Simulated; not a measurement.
# Li2H5: what a guessed cell relaxes into, part 3 of 3

The task: take a trial cell of Li2H5 to zero force and stress.

DFT PBE, scalar-relativistic, plane waves, PAW. The steps go on from the part before.

### 4 Coarse relaxation, continued

The end of the coarse run is made exact in the group found at a tolerance of 0.06 Å and reduced to its primitive cell.

Contents of input.yaml:

```yaml
crystal:
  lattice:
    - [1.3757607014, 0.7942958113, 6.0596591348]
    - [-1.3757607014, 0.7942958113, 6.0596591348]
    - [0.0, -1.5885916226, 6.0596591348]
  atoms:
    - { symbol: Li, position: [0.0766899566, 0.0766899566, 0.0766899566] }
    - { symbol: Li, position: [0.9233100434, 0.9233100434, 0.9233100434] }
    - { symbol: H, position: [0.2070186595, 0.2070186595, 0.2070186595] }
    - { symbol: H, position: [0.7929813405, 0.7929813405, 0.7929813405] }
    - { symbol: H, position: [0.3319483372, 0.3319483372, 0.3319483372] }
    - { symbol: H, position: [0.6680516628, 0.6680516628, 0.6680516628] }
    - { symbol: H, position: [0.5, 0.5, 0.5] }
basis:
  ecutwfc: 420
kpoints:
  mp_grid: { grid: [9, 9, 9] }
hamiltonian:
  xc: pbe
scf:
  occupations: { method: gaussian, width: 0.1 }
  lower_state_search: "off"
output:
  forces: true
  stress: true
  eigenvalues: true
relax:
  adjacent_minimum: "off"
  f_tol: 0.04
  max_steps: 70
  cell: { stress_tol: 0.4 }
```

The run is started by

```
> dft run input.yaml --threads 1 --pin off --max-ram 2048MiB --backend cpu --events-out ev --progress --plain --runs-dir out
```

The log of the run (excerpt; [...] marks lines left out):

```text
[...]
relax step   5: F+E_penalty+E_count = -486.23697510 eV  Δ(F+E_penalty+E_count) = -3.035e-4 eV  max|allowed force component| = 3.081e-2 eV/Å  Δτ_max = 0.0000 Å  P = -0.183 GPa  Ω = 39.965 Å³  stress off target by 2.47e-1 GPa  SCF on the basis re-selected at this cell (its energy is not [...]
SCF converged after 7 iterations
Free energy (F): -486.236975 eV
[...]
E sigma→0 (E₀):  -486.235260 eV
[...]
    - { symbol: Li, position: [0.9209117765851961, 0.9209117765851961, 0.9209117765851961] }
    - { symbol: H, position: [0.20743816760701572, 0.20743816760701572, 0.20743816760701572] }
    - { symbol: H, position: [0.7925618323929842, 0.7925618323929842, 0.7925618323929842] }
    - { symbol: H, position: [0.3307983639077194, 0.3307983639077194, 0.3307983639077194] }
    - { symbol: H, position: [0.6692016360922804, 0.6692016360922804, 0.6692016360922804] }
    - { symbol: H, position: [0.5, 0.5, 0.5] }
```

Wall time 15 s (1 thread of Arm Neoverse V1, shared host); peak memory 0.32 GiB.

### 5 Full relaxation

The end of the coarse run is made exact in the group found at a tolerance of 0.06 Å and reduced to its primitive cell.

Contents of input.yaml:

```yaml
crystal:
  lattice:
    - [1.3840035601, 0.799054828, 6.0229880066]
    - [-1.3840035601, 0.799054828, 6.0229880066]
    - [0.0, -1.598109656, 6.0229880066]
  atoms:
    - { symbol: Li, position: [0.0790882234, 0.0790882234, 0.0790882234] }
    - { symbol: Li, position: [0.9209117766, 0.9209117766, 0.9209117766] }
    - { symbol: H, position: [0.2074381676, 0.2074381676, 0.2074381676] }
    - { symbol: H, position: [0.7925618324, 0.7925618324, 0.7925618324] }
    - { symbol: H, position: [0.3307983639, 0.3307983639, 0.3307983639] }
    - { symbol: H, position: [0.6692016361, 0.6692016361, 0.6692016361] }
    - { symbol: H, position: [0.5, 0.5, 0.5] }
basis:
  ecutwfc: 420
kpoints:
  mp_grid: { grid: [15, 15, 15] }
hamiltonian:
  xc: pbe
scf:
  occupations: { method: gaussian, width: 0.1 }
output:
  forces: true
  stress: true
  eigenvalues: true
relax:
  adjacent_minimum: "off"
  f_tol: 0.01
  max_steps: 80
  cell: { stress_tol: 0.05 }
```

The run is started by

```
> dft run input.yaml --threads 1 --pin off --max-ram 2048MiB --backend cpu --events-out ev --progress --plain --runs-dir out
```

The log of the run:

```text
Warning: RAYON_NUM_THREADS=1 ignored (pool sized by the plan → 1); use --threads N
basis.fft_grid_basis auto: the FFT boxes are laid along the combinations [[1, 0, -1], [0, 1, -1], [0, 0, 1]] of the cell's own vectors, 2.768, 2.768 and 6.231 Å long. The dense box has 20×20×45 points. Along the cell's own vectors, as sized, it would have 45×45×45, 5.06 times as many. Of the 12 symmetry operations that the crystal satisfies within crystal.symmetry.tolerance (time reversal apart; of a slab, those that keep its plane) the dense box along the cell's own vectors carries 12, and the one as laid loses 8 of those. basis.fft_grid_basis: typed keeps the cell's own vectors: state it where this run's energies or levels are differenced outside the engine with another run's, or held beside a run that keeps those vectors.
[... 9 set-up lines as earlier in the session ...]
Crystal: 7 atoms, lattice volume = 39.965 Å³
Basis set: ecut = 420 eV, 801 PW (Γ), FFT grids on a1−a3, a2−a3, a3, exchange–correlation on 40×40×90 points (8 copies of the dense FFT grid, shifted against one another)
Bands: 13, of which v1, the nominal top of the filled ones, is band 6 counted from 1 (5 counted from 0)
[... 1 set-up line as earlier in the session ...]
Space group: R-3m (ITA 166), of the structure as read, at distance tolerance 3.4e-5 Å
k-points: 344 of 3375
[... 8 set-up lines as earlier in the session ...]
SCF iter   1: F=—  HF=-486.261219 eV  |F-HF|=—  |Δ(HF+E_count)|=         —  Δρ=6.13e-3  dr2=4.64e-2  ethr=1.77e-3  ⟨swp⟩=4.7  Hψ=21636  notcnv=0  defer=6
preconditioner: auto → none  [metal: Δε(μ)=0.003 eV  Ē_g=12.562 eV  σ=0.100 eV  W_gap=0.02  n_scr=4 (ndim 8)  ℏωp=15.5 eV  f_vac=0.000  D(μ)=0.59/eV (n_scr^D=2)  sad-step TF]
SCF iter   2: F=—  HF=-486.258904 eV  |F-HF|=—  |Δ(HF+E_count)|=   2.32e-3  Δρ=4.78e-3  dr2=2.93e-2  ethr=4.22e-4  ⟨swp⟩=1.0  Hψ=7224  notcnv=0  defer=16
SCF iter   3: F=—  HF=-486.253987 eV  |F-HF|=—  |Δ(HF+E_count)|=   4.92e-3  Δρ=1.38e-3  dr2=1.29e-3  ethr=2.66e-4  ⟨swp⟩=1.0  Hψ=3685  notcnv=0  defer=16
SCF iter   4: F=—  HF=-486.253910 eV  |F-HF|=—  |Δ(HF+E_count)|=   7.71e-5  Δρ=3.03e-4  dr2=7.81e-5  ethr=1.17e-5  ⟨swp⟩=1.0  Hψ=3685  notcnv=0  defer=16
SCF iter   5: F=—  HF=-486.253896 eV  |F-HF|=—  |Δ(HF+E_count)|=   1.34e-5  Δρ=2.55e-5  dr2=2.94e-7  ethr=7.10e-7  ⟨swp⟩=1.0  Hψ=3723  notcnv=0  defer=17
SCF iter   6: F=-486.253897 eV  HF=-486.253897 eV  |F-HF|=3.83e-10  |Δ(HF+E_count)|=   1.02e-7  Δρ=3.23e-6  dr2=4.44e-9  ethr=9.09e-10  ⟨swp⟩=7.1  Hψ=19536  notcnv=0
SCF 1 converged in 6 iterations: F = -486.253897 eV  dr2 = 4.44e-9
relax step   1: F+E_penalty+E_count = -486.25389654 eV  Δ(F+E_penalty+E_count) = +0.000e0 eV  max|allowed force component| = 5.981e-2 eV/Å  Δτ_max = 0.0000 Å  P = -0.216 GPa  Ω = 39.965 Å³  (6 SCF iters, dr2 threshold 1.00e-7 eV, accepted)
Crystal: 7 atoms, lattice volume = 39.599 Å³
Basis set: ecut = 420 eV, 771 PW (Γ), FFT grids on a1−a3, a2−a3, a3, exchange–correlation on 40×40×90 points (8 copies of the dense FFT grid, shifted against one another)
[... 2 set-up lines as earlier in the session ...]
iter 1 solved again at ethr=4.93e-5 eV; its pass at ethr=3.10e-3 eV (dr2=5.42e-3 eV) is discarded
SCF iter   1: F=—  HF=-486.252877 eV  |F-HF|=—  |Δ(HF+E_count)|=         —  Δρ=2.94e-3  dr2=5.27e-3  ethr=4.93e-5  ⟨swp⟩=1.1  Hψ=28398  notcnv=0
preconditioner: auto → none  [metal: Δε(μ)=0.006 eV  Ē_g=12.640 eV  σ=0.100 eV  W_gap=0.03  n_scr=4 (ndim 8)  ℏωp=15.6 eV  f_vac=0.000  D(μ)=0.61/eV (n_scr^D=2)]
SCF iter   2: F=—  HF=-486.252092 eV  |F-HF|=—  |Δ(HF+E_count)|=   7.86e-4  Δρ=1.32e-3  dr2=5.31e-4  ethr=4.79e-5  ⟨swp⟩=1.0  Hψ=4472  notcnv=0
SCF iter   3: F=—  HF=-486.252078 eV  |F-HF|=—  |Δ(HF+E_count)|=   1.39e-5  Δρ=6.31e-4  dr2=9.57e-5  ethr=4.82e-6  ⟨swp⟩=1.0  Hψ=4472  notcnv=0
iter 4 did not close the SCF: its close was put off for the readings that it lacked (scf_convergence_deferred on its scf_iter line)
SCF iter   4: F=-486.252082 eV  HF=-486.252081 eV  |F-HF|=1.38e-7  |Δ(HF+E_count)|=   3.71e-6  Δρ=4.31e-5  dr2=4.37e-7  ethr=8.70e-7  ⟨swp⟩=1.0  Hψ=4472  notcnv=0
iter 5 did not close the SCF: its close was put off for the readings that it lacked (scf_convergence_deferred on its scf_iter line)
SCF iter   5: F=-486.252082 eV  HF=-486.252082 eV  |F-HF|=7.63e-9  |Δ(HF+E_count)|=   1.99e-7  Δρ=7.26e-6  dr2=1.07e-8  ethr=3.98e-9  ⟨swp⟩=2.1  Hψ=5193  notcnv=0
SCF iter   6: F=-486.252082 eV  HF=-486.252082 eV  |F-HF|=1.45e-10  |Δ(HF+E_count)|=   1.11e-8  Δρ=4.29e-7  dr2=1.86e-10  ethr=9.68e-11  ⟨swp⟩=1.1  Hψ=11555  notcnv=0
the search or the solves at the SCF's close seem to have found levels that the self-consistency loop had missed (the run counts 2). By its estimate they hold under 1e-12 electrons; where the run keeps them, the occupations were computed again with them
SCF 2 converged in 6 iterations: F = -486.252082 eV  dr2 = 1.86e-10
relax step   2: F+E_penalty+E_count = -486.25208170 eV  Δ(F+E_penalty+E_count) = +1.815e-3 eV  max|allowed force component| = 1.043e-1 eV/Å  Δτ_max = 0.0458 Å  P = +0.269 GPa  Ω = 39.599 Å³  energy of the carried Pulay correction = +5.193e-4 eV  (6 SCF iters, dr2 threshold 6.70e-7 eV, rejected (line search))
Crystal: 7 atoms, lattice volume = 39.837 Å³
Basis set: ecut = 420 eV, 783 PW (Γ), FFT grids on a1−a3, a2−a3, a3, exchange–correlation on 40×40×90 points (8 copies of the dense FFT grid, shifted against one another)
iter 1 solved again at ethr=2.65e-5 eV; its pass at ethr=3.10e-3 eV (dr2=2.91e-3 eV) is discarded
SCF iter   1: F=—  HF=-486.256998 eV  |F-HF|=—  |Δ(HF+E_count)|=         —  Δρ=1.98e-3  dr2=2.97e-3  ethr=2.65e-5  ⟨swp⟩=1.0  Hψ=27389  notcnv=0
preconditioner: auto → none  [metal: Δε(μ)=0.017 eV  Ē_g=12.584 eV  σ=0.100 eV  W_gap=0.09  n_scr=4 (ndim 8)  ℏωp=15.6 eV  f_vac=0.000  D(μ)=0.61/eV (n_scr^D=2)]
SCF iter   2: F=—  HF=-486.256494 eV  |F-HF|=—  |Δ(HF+E_count)|=   5.04e-4  Δρ=8.06e-4  dr2=2.06e-4  ethr=2.65e-5  ⟨swp⟩=1.0  Hψ=4472  notcnv=0
SCF iter   3: F=—  HF=-486.256493 eV  |F-HF|=—  |Δ(HF+E_count)|=   1.10e-6  Δρ=3.92e-4  dr2=3.56e-5  ethr=1.87e-6  ⟨swp⟩=1.0  Hψ=4472  notcnv=0
SCF iter   4: F=—  HF=-486.256487 eV  |F-HF|=—  |Δ(HF+E_count)|=   5.71e-6  Δρ=3.74e-5  dr2=4.11e-7  ethr=3.24e-7  ⟨swp⟩=1.0  Hψ=4472  notcnv=0
SCF iter   5: F=—  HF=-486.256487 eV  |F-HF|=—  |Δ(HF+E_count)|=   3.19e-7  Δρ=4.39e-6  dr2=6.03e-9  ethr=3.74e-9  ⟨swp⟩=1.1  Hψ=4668  notcnv=0
SCF iter   6: F=-486.256487 eV  HF=-486.256487 eV  |F-HF|=6.08e-12  |Δ(HF+E_count)|=   2.55e-9  Δρ=1.90e-7  dr2=9.43e-12  ethr=1.00e-12  ⟨swp⟩=2.5  Hψ=13621  notcnv=0
the search or the solves at the SCF's close seem to have found levels that the self-consistency loop had missed (the run counts 1). By its estimate they hold under 1e-12 electrons; where the run keeps them, the occupations were computed again with them
SCF 3 converged in 6 iterations: F = -486.256487 eV  dr2 = 9.43e-12
relax step   3: F+E_penalty+E_count = -486.25648676 eV  Δ(F+E_penalty+E_count) = -2.590e-3 eV  max|allowed force component| = 7.845e-3 eV/Å  Δτ_max = 0.0176 Å  P = -0.018 GPa  Ω = 39.837 Å³  energy of the carried Pulay correction = +1.812e-4 eV  (6 SCF iters, accepted)
Crystal: 7 atoms, lattice volume = 39.834 Å³
iter 1 solved again at ethr=1.34e-6 eV; its pass at ethr=3.10e-3 eV (dr2=1.48e-4 eV) is discarded
SCF iter   1: F=—  HF=-486.256583 eV  |F-HF|=—  |Δ(HF+E_count)|=         —  Δρ=3.24e-4  dr2=1.48e-4  ethr=1.34e-6  ⟨swp⟩=1.1  Hψ=25001  notcnv=0
preconditioner: auto → none  [metal: Δε(μ)=0.039 eV  Ē_g=12.591 eV  σ=0.100 eV  W_gap=0.22  n_scr=4 (ndim 8)  ℏωp=15.6 eV  f_vac=0.000  D(μ)=0.60/eV (n_scr^D=2)]
SCF iter   2: F=—  HF=-486.256557 eV  |F-HF|=—  |Δ(HF+E_count)|=   2.59e-5  Δρ=8.86e-5  dr2=3.83e-6  ethr=1.34e-6  ⟨swp⟩=1.0  Hψ=4472  notcnv=0
SCF iter   3: F=—  HF=-486.256548 eV  |F-HF|=—  |Δ(HF+E_count)|=   9.59e-6  Δρ=5.55e-5  dr2=8.42e-7  ethr=3.49e-8  ⟨swp⟩=1.1  Hψ=4515  notcnv=0
SCF iter   4: F=—  HF=-486.256548 eV  |F-HF|=—  |Δ(HF+E_count)|=   5.55e-8  Δρ=1.71e-5  dr2=8.84e-8  ethr=7.65e-9  ⟨swp⟩=1.0  Hψ=4472  notcnv=0
iter 5 did not close the SCF: its close was put off for the readings that it lacked (scf_convergence_deferred on its scf_iter line)
SCF iter   5: F=-486.256548 eV  HF=-486.256548 eV  |F-HF|=6.37e-10  |Δ(HF+E_count)|=   2.47e-9  Δρ=2.49e-6  dr2=2.01e-9  ethr=8.04e-10  ⟨swp⟩=1.0  Hψ=4472  notcnv=0
SCF iter   6: F=-486.256548 eV  HF=-486.256548 eV  |F-HF|=2.39e-12  |Δ(HF+E_count)|=  1.27e-10  Δρ=1.65e-7  dr2=8.41e-12  ethr=1.83e-11  ⟨swp⟩=2.0  Hψ=11226  notcnv=0
SCF 4 converged in 6 iterations: F = -486.256548 eV  dr2 = 8.41e-12
relax step   4: F+E_penalty+E_count = -486.25654771 eV  Δ(F+E_penalty+E_count) = -6.095e-5 eV  max|allowed force component| = 8.564e-3 eV/Å  Δτ_max = 0.0020 Å  P = -0.006 GPa  Ω = 39.834 Å³  energy of the carried Pulay correction = +1.853e-4 eV  (6 SCF iters, dr2 threshold 2.00e-8 eV, accepted)
[... 1 set-up line as earlier in the session ...]
iter 1 solved again at ethr=4.36e-9 eV; its pass at ethr=3.10e-3 eV (dr2=4.80e-7 eV) is discarded
SCF iter   1: F=—  HF=-486.256349 eV  |F-HF|=—  |Δ(HF+E_count)|=         —  Δρ=2.94e-5  dr2=3.25e-8  ethr=4.36e-9  ⟨swp⟩=2.9  Hψ=32674  notcnv=0
preconditioner: auto → none  [metal: Δε(μ)=0.039 eV  Ē_g=12.592 eV  σ=0.100 eV  W_gap=0.22  n_scr=4 (ndim 8)  ℏωp=15.6 eV  f_vac=0.000  D(μ)=0.60/eV (n_scr^D=2)]
SCF iter   2: F=—  HF=-486.256340 eV  |F-HF|=—  |Δ(HF+E_count)|=   8.34e-6  Δρ=1.52e-5  dr2=8.75e-9  ethr=2.96e-10  ⟨swp⟩=2.0  Hψ=6357  notcnv=0
SCF iter   3: F=—  HF=-486.256340 eV  |F-HF|=—  |Δ(HF+E_count)|=   1.05e-7  Δρ=9.65e-7  dr2=1.57e-9  ethr=7.96e-11  ⟨swp⟩=2.0  Hψ=5668  notcnv=0
iter 4 did not close the SCF: its close was put off for the readings that it lacked (scf_convergence_deferred on its scf_iter line)
SCF iter   4: F=-486.256340 eV  HF=-486.256340 eV  |F-HF|=9.78e-12  |Δ(HF+E_count)|=  1.44e-10  Δρ=2.64e-7  dr2=2.54e-11  ethr=1.43e-11  ⟨swp⟩=1.0  Hψ=4472  notcnv=0
iter 5 did not close the SCF: its close was put off for the readings that it lacked (scf_convergence_deferred on its scf_iter line)
SCF iter   5: F=-486.256340 eV  HF=-486.256340 eV  |F-HF|=6.25e-12  |Δ(HF+E_count)|=  8.70e-12  Δρ=1.54e-7  dr2=6.76e-12  ethr=1.00e-12  ⟨swp⟩=1.0  Hψ=4472  notcnv=0
iter 6 did not close the SCF: its close was put off for the readings that it lacked (scf_convergence_deferred on its scf_iter line)
SCF iter   6: F=-486.256340 eV  HF=-486.256340 eV  |F-HF|=5.68e-14  |Δ(HF+E_count)|=  7.84e-12  Δρ=1.47e-8  dr2=1.00e-13  ethr=1.00e-12  ⟨swp⟩=1.0  Hψ=4472  notcnv=0
iter 7 did not close the SCF: its close was put off for the readings that it lacked (scf_convergence_deferred on its scf_iter line)
SCF iter   7: F=-486.256340 eV  HF=-486.256340 eV  |F-HF|=0.00e0  |Δ(HF+E_count)|=  2.84e-13  Δρ=6.86e-9  dr2=1.53e-14  ethr=1.00e-12  ⟨swp⟩=1.0  Hψ=4472  notcnv=0
SCF iter   8: F=-486.256340 eV  HF=-486.256340 eV  |F-HF|=1.14e-13  |Δ(HF+E_count)|=  5.68e-14  Δρ=1.97e-9  dr2=1.22e-15  ethr=1.00e-12  ⟨swp⟩=1.0  Hψ=10320  notcnv=0
SCF 5 converged in 8 iterations: F = -486.256340 eV  dr2 = 1.22e-15
relax step   5: F+E_penalty+E_count = -486.25634044 eV  Δ(F+E_penalty+E_count) = +2.073e-4 eV  max|allowed force component| = 8.553e-3 eV/Å  Δτ_max = 0.0000 Å  P = -0.008 GPa  Ω = 39.834 Å³  stress off target by 2.40e-2 GPa  SCF on the basis re-selected at this cell (its energy is not comparable with the rows above)  (8 SCF iters)
basis re-selected at this cell: Δ(F+E_penalty+E_count) = +2.073e-4 eV, ΔP = -0.003 GPa vs the last step (what re-selecting the basis moved, of the pressure what is left beyond the Pulay correction that the steps carried, after the strain that the cell walked since its last selection, with what the two solves' SCF thresholds leave and, on support functions, any second-order correction that the steps lacked; it is no measure of the basis error at this ecutwfc). This SCF's stress stands 2.40e-2 GPa from its target on what of the cell is left free (relax.cell.stress_tol is 5.00e-2 GPa) and its largest allowed force component is 8.55e-3 eV/Å (relax.f_tol is 1.00e-2 eV/Å): within both
SCF converged after 8 iterations
Free energy (F): -486.256340 eV
Harris-Foulkes:  -486.256340 eV  (|F-HF|=1.14e-13)
Internal energy: -486.253352 eV  (E = F + TS)
E sigma→0 (E₀):  -486.254846 eV
Entropy (-TS):   -0.002988 eV (-0.427 meV/atom)
Fermi energy:    2.284137 eV
--- Per-component energies (eV) ---
  E_band       = -186.399913
  E_kinetic    = 108.802756
  E_local      = -258.389581  (includes V_loc(G=0)·N_el)
  E_nonlocal   = -59.820542
  E_hartree    = 68.092614
  E_xc         = -65.739922
  E_vxc        = -85.140336  (∫ρ·V_xc dr)
  E_paw        = -44.180348  (= ΣΔE_a)
  E_vpaw       = -28.032328  (= ΣTr[D̂ρ^β])
  E_aug_tail   = -0.005110  (compensation charges beyond the density's cutoff)
  E_ewald      = -235.013220
  E_smearing   = -0.002988  (= −TS)
  E_closure    = 0.000000  (closes the sum)
  Σ components = -486.256340   (vs F -486.256340, Δ=0.00e0)
--- Forces (eV/Å), atoms counted from 1 ---
  atom   1  Li    -0.00000000    -0.00000000    -0.00855341
  atom   2  Li     0.00000000     0.00000000     0.00855341
  atom   3  H     -0.00000000    -0.00000000    -0.00258365
  atom   4  H      0.00000000     0.00000000     0.00258365
  atom   5  H      0.00000000     0.00000000    -0.00179798
  atom   6  H     -0.00000000    -0.00000000     0.00179798
  atom   7  H     -0.00000000    -0.00000000     0.00000000
  max |Σ_I F_I| component: 8.67e-19 eV/Å
--- Stress (GPa, compression-positive) ---
       -0.024015      -0.000000      -0.000000
       -0.000000      -0.024015       0.000000
       -0.000000       0.000000       0.023186
  P = ⅓ Tr σ = -0.0083 GPa (-0.083 kbar)
--- Band table (eV; the first three rows and the last of 344) ---
  k-point 0: bands = ["-43.0287", "-43.0183", "-7.4174", "-6.1900", "-0.7223", "7.8404", "8.2846", "10.6993", "13.5386", "16.7846", "18.2509", "18.2509", "18.6709"]
  k-point 1: bands = ["-43.0267", "-43.0165", "-7.3248", "-6.0836", "-0.6711", "7.8134", "8.2659", "10.2581", "13.2160", "15.9061", "17.1847", "17.3187", "18.2223"]
  k-point 2: bands = ["-43.0212", "-43.0114", "-7.0475", "-5.7656", "-0.5214", "7.5499", "8.2943", "9.0609", "12.4266", "14.5224", "15.8772", "16.1248", "17.0157"]
  k-point 343: bands = ["-43.0244", "-43.0188", "-6.8849", "-6.7244", "0.2733", "4.7340", "9.8078", "10.5684", "15.1898", "16.7019", "16.9218", "16.9322", "18.6536"]
--- Relaxed structure (4 steps of the walk, 3 accepted, 1 SCFs on fresh bases) ---
  F+E_penalty+E_count = -486.25634044 eV   max|allowed force component| = 8.553e-3 eV/Å   (the final SCF, on the basis selected at the relaxed cell)
  cell:  # Å, volume = 39.8339 Å³
    - [1.3774006210499843, 0.7952426193451666, 6.06095654511131]
    - [-1.3774006210499843, 0.7952426193451666, 6.06095654511131]
    - [3.417074160887838e-19, -1.5904852386903332, 6.06095654511131]
  atoms:
    - { symbol: Li, position: [0.07922243605823587, 0.07922243605823587, 0.07922243605823587] }
    - { symbol: Li, position: [0.9207775639417641, 0.9207775639417641, 0.9207775639417641] }
    - { symbol: H, position: [0.20690416277192997, 0.20690416277192997, 0.20690416277192997] }
    - { symbol: H, position: [0.7930958372280699, 0.7930958372280699, 0.7930958372280699] }
    - { symbol: H, position: [0.3318823013928024, 0.3318823013928024, 0.3318823013928024] }
    - { symbol: H, position: [0.6681176986071978, 0.6681176986071978, 0.6681176986071978] }
    - { symbol: H, position: [0.49999999999999994, 0.49999999999999994, 0.49999999999999994] }
```

It took 56 s on 1 thread of Arm Neoverse V1, shared host; peak memory 0.44 GiB.

The steps of the relaxation:

```csv
step,E - E(step 1) (eV/cell),largest force component (eV/Å),pressure (GPa),volume (Å³)
1,0.0000,0.0598,-0.22,39.96
2,0.0018,0.1043,0.27,39.60
3,-0.0026,0.0078,-0.02,39.84
4,-0.0027,0.0086,-0.01,39.83
5,-0.0024,0.0086,-0.01,39.83
```

Step 1 is the start. Step 5 repeats the geometry before it on a plane-wave basis chosen anew for that cell, so its energy need not be comparable with the rows above. Step 2 was tried and not accepted.

Lengths and angles in the start's conventional setting:

|  | before | after | change |
| --- | --- | --- | --- |
| a (Å) | 2.768 | 2.755 | -0.5 % |
| b (Å) | 2.768 | 2.755 | -0.5 % |
| c (Å) | 18.069 | 18.183 | +0.6 % |
| volume (Å³/atom) | 5.71 | 5.69 | -0.3 % |
| shortest distance (Å) | 1.601 | 1.591 | -0.6 % |
| space group (0.01 Å) | R-3m | R-3m | same |

Forces and stress were held to the start's 12 operations: a distortion of lower symmetry was not tested.

### 6 Outcome

The summary covers parts 1 to 3. Changes of volume or cell count from the first structure of part 1.

| quantity | value |
| --- | --- |
| symmetry at the end (tolerance 0.05 Å) | space group R-3m (No. 166) |
| conventional cell | a = 2.755 Å, b = 2.755 Å, c = 18.183 Å, α = 90.00°, β = 90.00°, γ = 120.00° |
| volume | 5.69 Å³/atom |
| energy over the elements (uncorrected; H, N, O, F and Cl as molecules) | +0.35 eV/atom |
| gap on the mesh | none (metal) |

What this shows: The space group R-3m (No. 166) is kept, and the volume per atom shrinks by 19.7 % from the first guess. With a positive formation energy it can't be a ground state. No finished test with a distortion of lower symmetry is shown, so the end may be a saddle point.
